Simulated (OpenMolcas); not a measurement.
# A workflow on CHClGeNO (SMILES O=C=[N][GeH][Cl])

Wanted: a series of 8 runs (UHF/def2-SVP, CASSCF(3,3)/def2-SVP, CASPT2(3,3)/def2-SVP, CASPT2[IPEA 0](3,3)/def2-SVP, SC-NEVPT2(3,3)/def2-SVP, PC-NEVPT2(3,3)/def2-SVP, MC-PDFT[tPBE](3,3)/def2-SVP, MC-PDFT[ftPBE](3,3)/def2-SVP) of CHClGeNO. 

Program for the calculation: OpenMolcas 26.06.

## Step 1: The molecule

CHClGeNO has 6 atoms, charge 0, and is taken as a doublet. As SMILES, `O=C=[N][GeH][Cl]`. The Ge4–Cl5 distance was set to 3.235 Å, away from the relaxed value. At this shape a bond of the SMILES string is far longer than usual.

Bond lengths: O1–C2 1.162 Å, C2–N3 1.206 Å, N3–Ge4 1.830 Å, Ge4–H6 1.549 Å. Angles: O1–C2–N3 176.3°, C2–N3–Ge4 138.6°, N3–Ge4–H6 105.4°. A long bond or contact: Ge4–Cl5 3.235 Å.

## Step 2: The energy at UHF/def2-SVP (run 1)

mol.xyz reads:

```xyz
6

O     -1.026013    -1.571549    -2.485953
C     -1.293013    -0.974449    -1.525553
N     -1.625313    -0.408749    -0.513853
Ge    -1.203413     1.112851     0.410247
Cl     1.946900     0.976200     1.132800
H     -2.007813     1.029451     1.731847
```

step1.input reads:

```
>>> EXPORT MOLCAS_PRINT=2

&GATEWAY
  BasLib
  $CurrDir
  Coord
  mol.xyz
  Basis
  def2-SVP
  Group
  NoSym

&SEWARD

&SCF
  UHF
  Spin
  2
  Scramble
  0.25
  PrOrbitals
  1 1
```

The basis set def2-SVP is read from a file made from the Basis Set Exchange's data (not shown).

Started as:

```bash
export MOLCAS_MEM=1860
pymolcas step1.input > step1.log
```

Log:

```text
--- Start Module: gateway ---
[...]
--- Stop Module: gateway /rc=_RC_ALL_IS_WELL_ ---
--- Start Module: seward ---
[...]
      Basis functions           97
--- Stop Module: seward /rc=_RC_ALL_IS_WELL_ ---
[...]
--- Start Module: scf ---
[...]
       Convergence after  36 Iterations
[...]
::    Total SCF energy                              -2702.0605511155
[...]
      Total spin, S                                     0.6272991393
[...]
      Total electronic charge=   71.000000
      Total            charge=   -0.000000
[...]
      Dipole Moment (debye):
      Origin of the operator (angstrom)=   -0.5108    0.4930    0.0423
                   X= -1.4086E+00               Y=  1.7005E+00               Z=  1.1650E+00           Total=  2.4966E+00
      Quadrupole Moment (debye*angstrom):
[...]
--- Stop Module: scf /rc=_RC_ALL_IS_WELL_ ---
[...]
```

It took 24 s on 1 thread of AMD EPYC 7R43 (Zen 3), shared host; peak memory 0.54 GiB.

## Step 3: The energy at CASSCF(3,3)/def2-SVP (run 2)

mol.xyz is that of step 2.

step2.inp reads:

```
* CHClGeNO CASSCF

&GATEWAY
  BASLIB=$CurrDir
  COORD=mol.xyz
  BASIS=def2-SVP
  GROUP=NoSym

&SEWARD

&RASSCF
  FILEORB=$CurrDir/step1.UnaOrb
  SPIN=2
  NACTEL=3 0 0
  INACTIVE=34
  RAS2=3
  ORBLISTING=NoCore
```

The basis set def2-SVP is read from a file made from the Basis Set Exchange's data (not shown).

Started as:

```bash
export MOLCAS_MEM=1860
pymolcas step2.inp > step2.log
```

Log:

```text
--- Start Module: gateway ---
[...]
--- Stop Module: gateway /rc=_RC_ALL_IS_WELL_ ---
--- Start Module: seward ---
[...]
      Basis functions           97
--- Stop Module: seward /rc=_RC_ALL_IS_WELL_ ---
[...]
--- Start Module: rasscf ---
[...]
      Number of active orbitals                  3
[...]
      Spin quantum number                      0.5
[...]
      Active orbitals                            3
[...]
      Number of CSFs                             8
[...]
      Number of root(s) required                 1
[...]
      Convergence after 29 iterations
[...]
      printout of CI-coefficients larger than  0.05 for root  1
      energy=   -2702.068879
      conf/sym  111     Coeff  Weight
             1  2u0  -0.96066 0.92287
             4  udu   0.19948 0.03979
             6  uud   0.11533 0.01330
             8  0u2  -0.15172 0.02302
      Natural orbitals and occupation numbers for root  1
      sym 1:   1.899769   0.999359   0.100871
      ************************************************************************************************************************
      *                                                    Final results                                                     *
[...]
::    RASSCF root number  1 Total energy:  -2702.06887878
[...]
      Total electronic charge=   71.000000
      Total            charge=   -0.000000
[...]
      Dipole Moment (debye):
      Origin of the operator (angstrom)=   -0.5108    0.4930    0.0423
                   X= -1.4828E+00               Y=  1.7323E+00               Z=  1.1392E+00           Total=  2.5490E+00
      Quadrupole Moment (debye*angstrom):
[...]
--- Stop Module: rasscf /rc=_RC_ALL_IS_WELL_ ---
[...]
```

Wall time 26 s (1 thread of AMD EPYC 7R43 (Zen 3), shared host); peak memory 0.54 GiB.

Runs 3 to 4 aren't shown in full; the table further down has their settings and results.

## Step 4: A single-point energy at SC-NEVPT2(3,3)/def2-SVP (run 5)

mol.xyz is that of step 3.

step5.inp reads:

```
>>> EXPORT MOLCAS_PRINT=2

&GATEWAY
 BASLIB
 $CurrDir
 COORD
 mol.xyz
 BASIS
 def2-SVP
 GROUP
 NoSym

&SEWARD

&RASSCF
 FILEORB
 $CurrDir/step2.RasOrb
 SPIN
 2
 NACTEL
 3 0 0
 INACTIVE
 34
 RAS2
 3
 ORBLISTING
 NoCore

&CASPT2
 SC-NEVPT2
 FROZEN
 17
```

The basis set def2-SVP is read from a file made from the Basis Set Exchange's data (not shown).

Started as:

```bash
export MOLCAS_MEM=1860
pymolcas step5.inp > step5.log
```

Log:

```text
--- Start Module: gateway ---
[...]
--- Stop Module: gateway /rc=_RC_ALL_IS_WELL_ ---
[...]
      Basis functions           97
[...]
--- Start Module: rasscf ---
[...]
      Number of active orbitals                  3
[...]
      Spin quantum number                      0.5
[...]
      Active orbitals                            3
[...]
      Number of CSFs                             8
[...]
      Number of root(s) required                 1
[...]
      Convergence after  4 iterations
[...]
      printout of CI-coefficients larger than  0.05 for root  1
      energy=   -2702.068879
      conf/sym  111     Coeff  Weight
             1  2u0  -0.96066 0.92287
             4  udu   0.19948 0.03979
             6  uud   0.11533 0.01330
             8  0u2  -0.15172 0.02302
      Natural orbitals and occupation numbers for root  1
      sym 1:   1.899768   0.999359   0.100872
      ************************************************************************************************************************
      *                                                    Final results                                                     *
[...]
::    RASSCF root number  1 Total energy:  -2702.06887878
[...]
      Total electronic charge=   71.000000
      Total            charge=   -0.000000
[...]
      Dipole Moment (debye):
      Origin of the operator (angstrom)=   -0.5108    0.4930    0.0423
                   X= -1.4829E+00               Y=  1.7322E+00               Z=  1.1392E+00           Total=  2.5490E+00
      Quadrupole Moment (debye*angstrom):
[...]
--- Stop Module: rasscf /rc=_RC_ALL_IS_WELL_ ---
[...]
      E2 (Variational):          -0.7709623530
[...]
      E2 (Variational):          -0.7707800966
      Total energy:           -2702.8396588747
[...]
      Reference weight:           0.80952
[...]
::    SC-NEVPT2 Root  1     Total energy:  -2702.83965887
[...]
```

Wall time 11 s (1 thread of AMD EPYC 7R43 (Zen 3), shared host); peak memory 0.54 GiB.

Runs 6 to 7 aren't shown in full; the table further down has their settings and results.

## Step 5: The energy at MC-PDFT[ftPBE](3,3)/def2-SVP (run 8)

mol.xyz is that of step 4.

step8.input reads:

```
&GATEWAY
  BASLIB = $CurrDir
  COORD = mol.xyz
  BASIS = def2-SVP
  GROUP = NoSym

&SEWARD

&RASSCF
  FILEORB = $CurrDir/step2.RasOrb
  SPIN = 2
  NACTEL = 3 0 0
  INACTIVE = 34
  RAS2 = 3
  ORBLISTING = NoCore

&MCPDFT
  KSDFT = FT:PBE
```

The basis set def2-SVP is read from a file made from the Basis Set Exchange's data (not shown).

Started as:

```bash
export MOLCAS_MEM=1860
pymolcas step8.input > step8.log
```

Log:

```text
--- Start Module: gateway ---
[...]
--- Stop Module: gateway /rc=_RC_ALL_IS_WELL_ ---
[...]
      Basis functions           97
[...]
--- Start Module: rasscf ---
[...]
      Number of active orbitals                  3
[...]
      Spin quantum number                      0.5
[...]
      Active orbitals                            3
[...]
      Number of CSFs                             8
[...]
      Number of root(s) required                 1
[...]
      Convergence after  4 iterations
[...]
      printout of CI-coefficients larger than  0.05 for root  1
      energy=   -2702.068879
      conf/sym  111     Coeff  Weight
             1  2u0  -0.96066 0.92287
             4  udu   0.19948 0.03979
             6  uud   0.11533 0.01330
             8  0u2  -0.15172 0.02302
      Natural orbitals and occupation numbers for root  1
      sym 1:   1.899768   0.999359   0.100872
      ************************************************************************************************************************
      *                                                    Final results                                                     *
[...]
::    RASSCF root number  1 Total energy:  -2702.06887878
[...]
      Total electronic charge=   71.000000
      Total            charge=   -0.000000
[...]
      Dipole Moment (debye):
      Origin of the operator (angstrom)=   -0.5108    0.4930    0.0423
                   X= -1.4829E+00               Y=  1.7322E+00               Z=  1.1392E+00           Total=  2.5490E+00
      Quadrupole Moment (debye*angstrom):
[...]
--- Stop Module: rasscf /rc=_RC_ALL_IS_WELL_ ---
[...]
--- Start Module: mcpdft ---
[...]
::    MCPDFT root number  1 Total energy:  -2704.97734742
--- Stop Module: mcpdft /rc=_RC_ALL_IS_WELL_ ---
[...]
```

It took 11 s on 1 thread of AMD EPYC 7R43 (Zen 3), shared host; peak memory 0.54 GiB.

## Step 6: The series

```
run                         level  scramble           active rule   energy (Eh)  dipole moment (D) of the reference  wall time
  1                  UHF/def2-SVP      0.25                     –  -2702.060551                                2.50       24 s
  2          CASSCF(3,3)/def2-SVP         –  uhf natural orbitals  -2702.068879                                2.55       26 s
  3          CASPT2(3,3)/def2-SVP         –  uhf natural orbitals  -2702.843233                                2.55       13 s
  4  CASPT2[IPEA 0](3,3)/def2-SVP         –  uhf natural orbitals  -2702.848131                                2.55       13 s
  5       SC-NEVPT2(3,3)/def2-SVP         –  uhf natural orbitals  -2702.839659                                2.55       11 s
  6       PC-NEVPT2(3,3)/def2-SVP         –  uhf natural orbitals  -2702.839841                                2.55       11 s
  7   MC-PDFT[tPBE](3,3)/def2-SVP         –  uhf natural orbitals  -2704.558937                                2.55       11 s
  8  MC-PDFT[ftPBE](3,3)/def2-SVP         –  uhf natural orbitals  -2704.977347                                2.55       11 s
```

## Step 7: What came out

| quantity | value |
| --- | --- |
| run 8, MC-PDFT[ftPBE](3,3)/def2-SVP: total energy | -2704.97735 Eh |
| run 8, MC-PDFT[ftPBE](3,3)/def2-SVP: dipole moment (CASSCF density) | 2.55 D |

What this shows: Below the UHF energy at the same shape and in the same basis (def2-SVP): CASSCF(3,3) -8.3 mEh; CASPT2(3,3) -782.7 mEh; CASPT2[IPEA 0](3,3) -787.6 mEh; SC-NEVPT2(3,3) -779.1 mEh; PC-NEVPT2(3,3) -779.3 mEh. Active-space methods hold only the correlation inside their space unless a perturbation or CI step follows. Spin contamination of the reference: run 1 ⟨S²⟩ = 1.02. All runs together took 2 min, the longest 26 s.
